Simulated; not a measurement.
**InP: the cell at several levels of theory**

How does the equilibrium cell of InP (database structure) depend on the functional? It is relaxed with PBE, r2SCAN and PBEsol.

Program: an electronic-structure code. PAW datasets, plane waves, zero pressure. Computed at 0 K without zero-point motion; spin polarisation is off.

## Step 1: The cell

The symmetry is P6_3mc (No. 186, hexagonal); a = 4.168 Å, c = 6.840 Å in the conventional setting, 25.73 Å³ an atom. Near In stand 4 P at 2.55–2.56 Å; near P stand 4 In at 2.55–2.56 Å.

As a file:

```xyz
4
Lattice="4.1681 0.0000 0.0000 -2.0841 3.6097 0.0000 0.0000 0.0000 6.8400" Properties=species:S:1:pos:R:3 pbc="T T T"
In    2.0841    1.2032    3.4213
In    0.0000    2.4065    0.0013
P     2.0841    1.2032    5.9837
P     0.0000    2.4065    2.5637
```

## Step 2: Relaxation with PBE

The input, input.yaml:

```yaml
crystal:
  lattice:
    - [4.1681106533, 0.0, 0.0]
    - [-2.0840553266, 3.6096897115, 0.0]
    - [0.0, 0.0, 6.83999007]
  atoms:
    - { symbol: In, position: [0.66666667, 0.33333333, 0.50019625] }
    - { symbol: In, position: [0.33333333, 0.66666667, 0.00019625] }
    - { symbol: P, position: [0.66666667, 0.33333333, 0.87480475] }
    - { symbol: P, position: [0.33333333, 0.66666667, 0.37480475] }
kpoints:
  mp_grid: { grid: [6, 6, 4] }
hamiltonian:
  xc: pbe
scf:
  occupations: { method: fermi_dirac, width: 0.02 }
relax:
  f_tol: 0.005
  cell: {}
```

On the command line:

```sh
$ dft run input.yaml --threads 2 --pin off --max-ram 2211MiB --backend cpu --events-out ev --progress --plain --runs-dir out
```

The program printed, shortened:

```text
Warning: RAYON_NUM_THREADS=2 ignored (pool sized by the plan → 2); use --threads N
[...]
Pseudopotentials: kind: paw
Pseudopotential: In, paw, valence charge 13, recommended cutoff 420 eV (normal), In.paw
Pseudopotential: P, paw, valence charge 5, recommended cutoff 420 eV (normal), P.paw
Functional definition: PBE
[...]
Crystal: 4 atoms, lattice volume = 102.912 Å³
Basis set: ecut = 420 eV, 1985 PW (Γ), exchange–correlation on 60×60×96 points (8 copies of the dense FFT grid, shifted against one another)
Bands: 22, of which v1, the nominal top of the filled ones, is band 18 counted from 1 (17 counted from 0)
Symmetry: 12 space group operations
Space group: P63mc (ITA 186), of the structure as read, at distance tolerance 4.7e-5 Å
k-points: 21 of 144 (time reversal used)
[...]
SCF iter   1: F=—  HF=-12707.973555 eV  |F-HF|=—  |Δ(HF+E_count)|=         —  Δρ=1.75e-3  dr2=6.49e-3  ethr=1.77e-3  ⟨swp⟩=7.4  Hψ=2530  notcnv=0
[...]
relax step   1: F+E_penalty+E_count = -12707.96724762 eV  Δ(F+E_penalty+E_count) = +0.000e0 eV  max|allowed force component| = 2.304e-3 eV/Å  Δτ_max = 0.0000 Å  P = +1.745 GPa  Ω = 102.912 Å³  (6 SCF iters, dr2 threshold 1.00e-7 eV, accepted)
[...]
SCF converged after 6 iterations
Free energy (F): -12707.982504 eV
[...]
E sigma→0 (E₀):  -12707.982504 eV
Entropy (-TS):   -0.000000 eV (-0.000 meV/atom)
Fermi energy:    6.682674 eV
[...]
--- Forces (eV/Å), atoms counted from 1 ---
  atom   1  In    -0.00000000     0.00000000     0.00064475
  atom   2  In     0.00000000     0.00000000     0.00064475
  atom   3  P     -0.00000000     0.00000000    -0.00064479
  atom   4  P      0.00000000     0.00000000    -0.00064479
[...]
--- Stress (GPa, compression-positive) ---
       -0.018365      -0.000000       0.000000
       -0.000000      -0.018365       0.000000
        0.000000       0.000000      -0.011194
  P = ⅓ Tr σ = -0.0160 GPa (-0.160 kbar)
--- Relaxed structure (3 steps of the walk, 3 accepted, 1 SCFs on fresh bases) ---
  F+E_penalty+E_count = -12707.98250380 eV   max|allowed force component| = 6.448e-4 eV/Å   (the final SCF, on the basis selected at the relaxed cell)
  cell:  # Å, volume = 105.8121 Å³
    - [4.208276172878841, -2.9145724579814736e-11, 9.136017565330295e-34]
    - [-2.104138086414179, 3.644474071868403, 1.860510149485801e-34]
    - [3.748117230132068e-34, 2.342573268832543e-33, 6.899162709310486]
  atoms:
    - { symbol: In, position: [0.6666666666666666, 0.3333333333333333, 0.500071800620548] }
    - { symbol: In, position: [0.3333333333333333, 0.6666666666666666, 7.180062054803968e-5] }
    - { symbol: P, position: [0.6666666666666666, 0.3333333333333333, 0.874929199379452] }
    - { symbol: P, position: [0.3333333333333333, 0.6666666666666666, 0.37492919937945196] }
```

It took 6.6 s on 2 threads of Arm Neoverse V2, shared host; peak memory 0.35 GiB.

Step by step:

```
step  energy change (meV/atom)  largest force (eV/Å)  pressure (GPa)  volume (Å³/atom)
   1                       0.0                0.0023            1.75            25.728
   2                      -3.5                0.0012           -0.33            26.596
   3                      -3.6                0.0006           -0.02            26.453
   4                      -3.8                0.0006           -0.02            26.453
```

Step 4 solves the same cell on a plane-wave basis chosen anew, so the energy can jump there without a move.

The table lists every geometry solved, with passes on a fresh basis, whose energies don't compare exactly with the rows above.

|  | before | after | change |
| --- | --- | --- | --- |
| a (Å) | 4.168 | 4.208 | +0.96 % |
| c (Å) | 6.840 | 6.899 | +0.87 % |
| volume (Å³/atom) | 25.728 | 26.453 | +2.82 % |
| shortest distance (Å) | 2.555 | 2.578 | +0.93 % |
| space group | P6_3mc | P6_3mc | same |

## Step 3: r2SCAN: cell and atoms

The cell of step 2 is the starting point.

The input, input.yaml:

```yaml
crystal:
  lattice:
    - [4.2082761729, 0.0, 0.0]
    - [-2.1041380864, 3.6444740719, 0.0]
    - [0.0, 0.0, 6.8991627093]
  atoms:
    - { symbol: In, position: [0.6666666667, 0.3333333333, 0.5000718006] }
    - { symbol: In, position: [0.3333333333, 0.6666666667, 7.18006e-05] }
    - { symbol: P, position: [0.6666666667, 0.3333333333, 0.8749291994] }
    - { symbol: P, position: [0.3333333333, 0.6666666667, 0.3749291994] }
kpoints:
  mp_grid: { grid: [6, 6, 4] }
hamiltonian:
  xc: r2scan
scf:
  occupations: { method: fermi_dirac, width: 0.02 }
relax:
  f_tol: 0.005
  cell: {}
```

On the command line:

```sh
$ dft run input.yaml --threads 2 --pin off --max-ram 2211MiB --backend cpu --events-out ev --progress --plain --runs-dir out
```

The program printed:

```text
Warning: RAYON_NUM_THREADS=2 ignored (pool sized by the plan → 2); use --threads N
Engine: dft, aarch64-unknown-linux-gnu
[... 1 set-up line as earlier in the session ...]
Pseudopotential: In, paw, valence charge 13, recommended cutoff 500 eV (meta_gga), In.paw
Pseudopotential: P, paw, valence charge 5, recommended cutoff 500 eV (meta_gga), P.paw
Functional definition: r2SCAN
  parameter k0 = 0.174
  parameter k1 = 0.065
  parameter a1 = 4.9479
  exchange = r2scan_x(k0 = k0, k1 = k1, a1 = a1)
  correlation = r2scan_c
Crystal: 4 atoms, lattice volume = 105.812 Å³
Basis set: ecut = 500 eV, 2731 PW (Γ), exchange–correlation on 128×128×216 points (64 copies of the dense FFT grid, shifted against one another)
Bands: 22, of which v1, the nominal top of the filled ones, is band 18 counted from 1 (17 counted from 0)
[... 2 set-up lines as earlier in the session ...]
k-points: 21 of 144 (time reversal used)
Non-local potential: In, projectors of the file, l = 0: 2, l = 1: 2, l = 2: 2, l = 3: 2
Non-local potential: P, projectors of the file, l = 0: 2, l = 1: 2, l = 2: 2
PAW form: soft (Blöchl's): semilocal exchange-correlation on the pseudo side does not see the compensation charge
PAW frozen core: In, regenerated for the run's functional (the file was generated under x = pbe(κ = 0.804, μ = 0.2195149727645171), c = pbe(β = 0.06672455060314922))
PAW frozen core: P, regenerated for the run's functional (the file was generated under x = pbe(κ = 0.804, μ = 0.2195149727645171), c = pbe(β = 0.06672455060314922))
PAW one-centre angular grid: In, 590 points (default); XC on 289 of its mesh's 2783 points in the sphere
PAW one-centre angular grid: P, 302 points (default); XC on 160 Gauss nodes
Initial density: superposition of atomic densities (neutral atoms: chi_scale 0, normalization atom), corrected by the library's trained network
Initial wavefunctions: pseudopotential atomic-orbital guess
Functional: x = r2scan, c = r2scan; τ floored in thin density (d = 2e-4 eV/Å³)
SCF iter   1: F=—  HF=-12743.422606 eV  |F-HF|=—  |Δ(HF+E_count)|=         —  Δρ=6.69e-3  dr2=3.49e-2  dr2_τ=1.89e-2  ethr=1.77e-3  ⟨swp⟩=7.1  Hψ=2560  notcnv=0
preconditioner: auto → Resta (q_TF=auto, 2.280 Å⁻¹)  ε∞=3.4  [insulator: Δε(μ)=0.887 eV  Ē_g=13.887 eV  σ=0.020 eV  W_gap=1.00  n_scr=22 (ndim 8)  ℏωp=21.7 eV  f_vac=0.038  D(μ)=0.00/eV (n_scr^D=0)  ε∞_Penn≈3.4]
SCF iter   2: F=—  HF=-12743.433470 eV  |F-HF|=—  |Δ(HF+E_count)|=   1.09e-2  Δρ=2.50e-3  dr2=4.09e-3  dr2_τ=1.99e-4  ethr=9.69e-5  ⟨swp⟩=3.2  Hψ=1183  notcnv=0
SCF iter   3: F=—  HF=-12743.433768 eV  |F-HF|=—  |Δ(HF+E_count)|=   2.98e-4  Δρ=8.90e-4  dr2=6.64e-4  dr2_τ=1.39e-5  ethr=1.14e-5  ⟨swp⟩=2.5  Hψ=771  notcnv=0
SCF iter   4: F=—  HF=-12743.433924 eV  |F-HF|=—  |Δ(HF+E_count)|=   1.56e-4  Δρ=1.10e-4  dr2=1.84e-5  dr2_τ=4.93e-7  ethr=1.84e-6  ⟨swp⟩=2.4  Hψ=748  notcnv=0
SCF iter   5: F=—  HF=-12743.433931 eV  |F-HF|=—  |Δ(HF+E_count)|=   6.69e-6  Δρ=2.65e-5  dr2=6.47e-7  dr2_τ=1.76e-8  ethr=5.11e-8  ⟨swp⟩=2.0  Hψ=839  notcnv=0
SCF iter   6: F=-12743.433931 eV  HF=-12743.433931 eV  |F-HF|=6.24e-9  |Δ(HF+E_count)|=   2.76e-8  Δρ=4.81e-6  dr2=3.76e-8  dr2_τ=2.44e-9  ethr=2.78e-10  ⟨swp⟩=5.3  Hψ=1815  notcnv=0
SCF 1 converged in 6 iterations: F = -12743.433931 eV  dr2 = 3.76e-8
relax step   1: F+E_penalty+E_count = -12743.43393075 eV  Δ(F+E_penalty+E_count) = +0.000e0 eV  max|allowed force component| = 1.663e-3 eV/Å  Δτ_max = 0.0000 Å  P = -1.700 GPa  Ω = 105.812 Å³  (6 SCF iters, dr2 threshold 1.00e-7 eV, accepted)
Crystal: 4 atoms, lattice volume = 102.062 Å³
Basis set: ecut = 500 eV, 2587 PW (Γ), exchange–correlation on 128×128×216 points (64 copies of the dense FFT grid, shifted against one another)
Initial density: handed on by an earlier stage of this run
Initial wavefunctions: those handed on with the density
iter 1 solved again at ethr=5.71e-6 eV; its pass at ethr=3.10e-3 eV (dr2=2.05e-3 eV) is discarded
SCF iter   1: F=—  HF=-12743.407331 eV  |F-HF|=—  |Δ(HF+E_count)|=         —  Δρ=1.04e-3  dr2=1.91e-3  dr2_τ=1.33e-2  ethr=5.71e-6  ⟨swp⟩=2.0  Hψ=2938  notcnv=0
automatic band count: iteration 1 solves 21 bands in place of 22: the levels show a gap, and the empty bands left out lie too high to hold charge; the band table lists the bands solved (type scf.n_extra_bands for more)
preconditioner: auto → Resta (q_TF=auto, 2.293 Å⁻¹)  ε∞=3.6  [insulator: Δε(μ)=1.111 eV  Ē_g=13.576 eV  σ=0.020 eV  W_gap=1.00  n_scr=22 (ndim 8)  ℏωp=22.1 eV  f_vac=0.024  D(μ)=0.00/eV (n_scr^D=0)  ε∞_Penn≈3.6]
SCF iter   2: F=—  HF=-12743.447642 eV  |F-HF|=—  |Δ(HF+E_count)|=   4.03e-2  Δρ=1.09e-3  dr2=2.21e-3  dr2_τ=1.34e-5  ethr=5.29e-6  ⟨swp⟩=3.0  Hψ=958  notcnv=0
SCF iter   3: F=—  HF=-12743.447243 eV  |F-HF|=—  |Δ(HF+E_count)|=   3.99e-4  Δρ=4.20e-4  dr2=2.65e-4  dr2_τ=5.98e-6  ethr=5.29e-6  ⟨swp⟩=2.0  Hψ=590  notcnv=0
SCF iter   4: F=—  HF=-12743.447269 eV  |F-HF|=—  |Δ(HF+E_count)|=   2.62e-5  Δρ=1.21e-4  dr2=1.50e-5  dr2_τ=2.37e-7  ethr=7.37e-7  ⟨swp⟩=2.0  Hψ=604  notcnv=0
SCF iter   5: F=—  HF=-12743.447274 eV  |F-HF|=—  |Δ(HF+E_count)|=   4.25e-6  Δρ=7.44e-5  dr2=9.88e-6  dr2_τ=9.26e-8  ethr=4.17e-8  ⟨swp⟩=3.0  Hψ=861  notcnv=0
SCF iter   6: F=—  HF=-12743.447273 eV  |F-HF|=—  |Δ(HF+E_count)|=   8.96e-7  Δρ=5.59e-5  dr2=4.40e-6  dr2_τ=4.11e-8  ethr=2.75e-8  ⟨swp⟩=1.0  Hψ=441  notcnv=0
SCF iter   7: F=—  HF=-12743.447272 eV  |F-HF|=—  |Δ(HF+E_count)|=   3.77e-7  Δρ=2.66e-5  dr2=1.12e-6  dr2_τ=1.08e-8  ethr=1.22e-8  ⟨swp⟩=1.1  Hψ=455  notcnv=0
SCF iter   8: F=-12743.447272 eV  HF=-12743.447272 eV  |F-HF|=6.12e-8  |Δ(HF+E_count)|=   1.09e-7  Δρ=1.03e-5  dr2=1.56e-7  dr2_τ=1.63e-9  ethr=1.11e-9  ⟨swp⟩=5.0  Hψ=1573  notcnv=0
SCF 2 converged in 8 iterations: F = -12743.447272 eV  dr2 = 1.56e-7
relax step   2: F+E_penalty+E_count = -12743.44727213 eV  Δ(F+E_penalty+E_count) = -1.334e-2 eV  max|allowed force component| = 1.122e-3 eV/Å  Δτ_max = 0.0011 Å  P = +0.671 GPa  Ω = 102.062 Å³  energy of the carried Pulay correction = +3.398e-4 eV  (8 SCF iters, dr2 threshold 4.00e-7 eV, accepted)
Crystal: 4 atoms, lattice volume = 103.094 Å³
Basis set: ecut = 500 eV, 2623 PW (Γ), exchange–correlation on 128×128×216 points (64 copies of the dense FFT grid, shifted against one another)
iter 1 solved again at ethr=3.43e-7 eV; its pass at ethr=3.10e-3 eV (dr2=1.23e-4 eV) is discarded
SCF iter   1: F=—  HF=-12743.446085 eV  |F-HF|=—  |Δ(HF+E_count)|=         —  Δρ=2.98e-4  dr2=1.58e-4  dr2_τ=1.06e-3  ethr=3.43e-7  ⟨swp⟩=4.0  Hψ=3241  notcnv=0
automatic band count: iteration 1 solves 21 bands in place of 22: the levels show a gap, and the empty bands left out lie too high to hold charge; the band table lists the bands solved (type scf.n_extra_bands for more)
preconditioner: auto → Resta (q_TF=auto, 2.289 Å⁻¹)  ε∞=3.6  [insulator: Δε(μ)=1.106 eV  Ē_g=13.539 eV  σ=0.020 eV  W_gap=1.00  n_scr=22 (ndim 8)  ℏωp=21.9 eV  f_vac=0.030  D(μ)=0.00/eV (n_scr^D=0)  ε∞_Penn≈3.6]
SCF iter   2: F=—  HF=-12743.449252 eV  |F-HF|=—  |Δ(HF+E_count)|=   3.17e-3  Δρ=3.23e-4  dr2=1.95e-4  dr2_τ=1.21e-6  ethr=3.43e-7  ⟨swp⟩=2.3  Hψ=891  notcnv=0
SCF iter   3: F=—  HF=-12743.449215 eV  |F-HF|=—  |Δ(HF+E_count)|=   3.77e-5  Δρ=1.28e-4  dr2=2.54e-5  dr2_τ=4.37e-7  ethr=3.43e-7  ⟨swp⟩=2.0  Hψ=601  notcnv=0
SCF iter   4: F=—  HF=-12743.449217 eV  |F-HF|=—  |Δ(HF+E_count)|=   1.84e-6  Δρ=3.41e-5  dr2=1.13e-6  dr2_τ=1.90e-8  ethr=7.05e-8  ⟨swp⟩=2.0  Hψ=604  notcnv=0
SCF iter   5: F=—  HF=-12743.449217 eV  |F-HF|=—  |Δ(HF+E_count)|=   3.69e-7  Δρ=2.14e-5  dr2=8.18e-7  dr2_τ=7.77e-9  ethr=1.11e-9  ⟨swp⟩=5.1  Hψ=1772  notcnv=0
SCF iter   6: F=-12743.449217 eV  HF=-12743.449217 eV  |F-HF|=1.48e-7  |Δ(HF+E_count)|=   7.76e-8  Δρ=1.62e-5  dr2=3.67e-7  dr2_τ=3.23e-9  ethr=1.11e-9  ⟨swp⟩=4.0  Hψ=1591  notcnv=0
SCF 3 converged in 6 iterations: F = -12743.449217 eV  dr2 = 3.67e-7
relax step   3: F+E_penalty+E_count = -12743.44921676 eV  Δ(F+E_penalty+E_count) = -1.945e-3 eV  max|allowed force component| = 8.009e-4 eV/Å  Δτ_max = 0.0001 Å  P = -0.031 GPa  Ω = 103.094 Å³  energy of the carried Pulay correction = +2.451e-4 eV  (6 SCF iters, dr2 threshold 4.00e-7 eV, accepted)
Basis set: ecut = 500 eV, 2623 PW (Γ), exchange–correlation on 128×128×200 points (64 copies of the dense FFT grid, shifted against one another)
Initial wavefunctions: pseudopotential atomic-orbital guess (no wavefunctions were taken with the density)
iter 1 solved again at ethr=1.75e-7 eV; its pass at ethr=3.10e-3 eV (dr2=6.30e-5 eV) is discarded
SCF iter   1: F=—  HF=-12743.448990 eV  |F-HF|=—  |Δ(HF+E_count)|=         —  Δρ=2.47e-5  dr2=4.51e-7  dr2_τ=2.37e-7  ethr=1.75e-7  ⟨swp⟩=4.0  Hψ=4043  notcnv=0
preconditioner: auto → Resta (q_TF=auto, 2.289 Å⁻¹)  ε∞=3.5  [insulator: Δε(μ)=1.095 eV  Ē_g=13.900 eV  σ=0.020 eV  W_gap=1.00  n_scr=22 (ndim 8)  ℏωp=21.9 eV  f_vac=0.029  D(μ)=0.00/eV (n_scr^D=0)  ε∞_Penn≈3.5]
SCF iter   2: F=—  HF=-12743.448991 eV  |F-HF|=—  |Δ(HF+E_count)|=   6.19e-7  Δρ=1.14e-5  dr2=7.76e-8  dr2_τ=8.44e-9  ethr=1.25e-9  ⟨swp⟩=2.7  Hψ=826  notcnv=0
SCF iter   3: F=—  HF=-12743.448991 eV  |F-HF|=—  |Δ(HF+E_count)|=   6.19e-8  Δρ=2.36e-6  dr2=3.90e-9  dr2_τ=2.42e-10  ethr=2.15e-10  ⟨swp⟩=2.0  Hψ=629  notcnv=0
SCF iter   4: F=—  HF=-12743.448991 eV  |F-HF|=—  |Δ(HF+E_count)|=   3.25e-9  Δρ=4.69e-7  dr2=1.95e-10  dr2_τ=2.39e-11  ethr=1.08e-11  ⟨swp⟩=2.9  Hψ=1000  notcnv=0
SCF iter   5: F=-12743.448991 eV  HF=-12743.448991 eV  |F-HF|=7.28e-12  |Δ(HF+E_count)|=  4.73e-11  Δρ=5.69e-8  dr2=4.69e-12  dr2_τ=4.41e-13  ethr=1.00e-12  ⟨swp⟩=5.8  Hψ=1835  notcnv=0
SCF 4 converged in 5 iterations: F = -12743.448991 eV  dr2 = 4.69e-12
relax step   4: F+E_penalty+E_count = -12743.44899115 eV  Δ(F+E_penalty+E_count) = +2.256e-4 eV  max|allowed force component| = 8.035e-4 eV/Å  Δτ_max = 0.0000 Å  P = -0.033 GPa  Ω = 103.094 Å³  stress off target by 4.21e-2 GPa  SCF on the basis re-selected at this cell (its energy is not comparable with the rows above)  (5 SCF iters)
basis re-selected at this cell: Δ(F+E_penalty+E_count) = +2.256e-4 eV, ΔP = -0.002 GPa vs the last step (what re-selecting the basis moved, of the pressure what is left beyond the Pulay correction that the steps carried, after the strain that the cell walked since its last selection, with what the two solves' SCF thresholds leave and, on support functions, any second-order correction that the steps lacked; it is no measure of the basis error at this ecutwfc). The dense FFT grid was sized anew with the basis: this SCF ran on 32×32×50 points, the steps before it on 32×32×54, so part of this shift can come from that change (see relax.cell in the input reference). This SCF's stress stands 4.21e-2 GPa from its target on what of the cell is left free (relax.cell.stress_tol is 5.00e-2 GPa) and its largest allowed force component is 8.03e-4 eV/Å (relax.f_tol is 5.00e-3 eV/Å): within both
SCF converged after 5 iterations
Free energy (F): -12743.448991 eV
Harris-Foulkes:  -12743.448991 eV  (|F-HF|=7.28e-12)
Internal energy: -12743.448991 eV  (E = F + TS)
E sigma→0 (E₀):  -12743.448991 eV
Fermi energy:    7.120734 eV
--- Per-component energies (eV) ---
  E_band       = -132.121625
  E_kinetic    = 625.429613
  E_local      = -2833.053272  (includes V_loc(G=0)·N_el)
  E_nonlocal   = 803.075858
  E_hartree    = 1119.397907
  E_xc         = -517.494664
  E_vxc        = -341.749515  (∫ρ·V_xc dr)
  E_paw        = -9522.887817  (= ΣΔE_a)
  E_vpaw       = -645.022496  (= ΣTr[D̂ρ^β])
  E_aug_tail   = 0.000017  (compensation charges beyond the density's cutoff)
  E_vtau       = 20.402314  (kinetic-family band-sum trace: ∫τ·v_τ [+ j·A + Jᵃ·Aᵃ] dr)
  E_ewald      = -2419.666040
  E_core_change = 1.749407  (= ΣΔE_core)
  E_smearing   = -0.000000  (= −TS)
  E_closure    = 0.000000  (closes the sum)
  Σ components = -12743.448991   (vs F -12743.448991, Δ=0.00e0)
--- Forces (eV/Å), atoms counted from 1 ---
  atom   1  In    -0.00000000    -0.00000000    -0.00080290
  atom   2  In     0.00000000    -0.00000000    -0.00080290
  atom   3  P     -0.00000000     0.00000000     0.00080402
  atom   4  P      0.00000000    -0.00000000     0.00080402
  max |Σ_I F_I| component: 2.23e-6 eV/Å
--- Stress (GPa, compression-positive) ---
       -0.028744       0.000000      -0.000000
        0.000000      -0.028744       0.000000
       -0.000000       0.000000      -0.042058
  P = ⅓ Tr σ = -0.0332 GPa (-0.332 kbar)
--- Relaxed structure (3 steps of the walk, 3 accepted, 1 SCFs on fresh bases) ---
  F+E_penalty+E_count = -12743.44899115 eV   max|allowed force component| = 8.035e-4 eV/Å   (the final SCF, on the basis selected at the relaxed cell)
  cell:  # Å, volume = 103.0944 Å³
    - [4.170366132571091, -2.860735502402522e-11, 1.6421625786942816e-34]
    - [-2.0851830662607704, 3.6116430139031306, -1.4703257396866911e-34]
    - [2.692206110049416e-34, -1.229050615457342e-34, 6.844726144547035]
  atoms:
    - { symbol: In, position: [0.6666666666666667, 0.3333333333333333, 0.5002426647396537] }
    - { symbol: In, position: [0.33333333333333337, 0.6666666666666665, 0.00024266473965365017] }
    - { symbol: P, position: [0.6666666666666667, 0.3333333333333333, 0.8747583352603464] }
    - { symbol: P, position: [0.33333333333333337, 0.6666666666666665, 0.37475833526034646] }
```

Wall time 19 s (2 threads of Arm Neoverse V2, shared host); peak memory 0.56 GiB.

Step by step:

```
step  energy change (meV/atom)  largest force (eV/Å)  pressure (GPa)  volume (Å³/atom)
   1                       0.0                0.0017           -1.70            26.453
   2                      -3.3                0.0011            0.67            25.515
   3                      -3.8                0.0008           -0.03            25.774
   4                      -3.8                0.0008           -0.03            25.774
```

Step 4 solves the same cell on a plane-wave basis chosen anew, so the energy can jump there without a move.

The table lists every geometry solved, with passes on a fresh basis, whose energies don't compare exactly with the rows above.

```
                       before   after   change
                a (Å)   4.208   4.170  -0.90 %
                c (Å)   6.899   6.845  -0.79 %
     volume (Å³/atom)  26.453  25.774  -2.57 %
shortest distance (Å)   2.578   2.556  -0.86 %
          space group  P6_3mc  P6_3mc     same
```

(Part 1 of 2 ends here.)
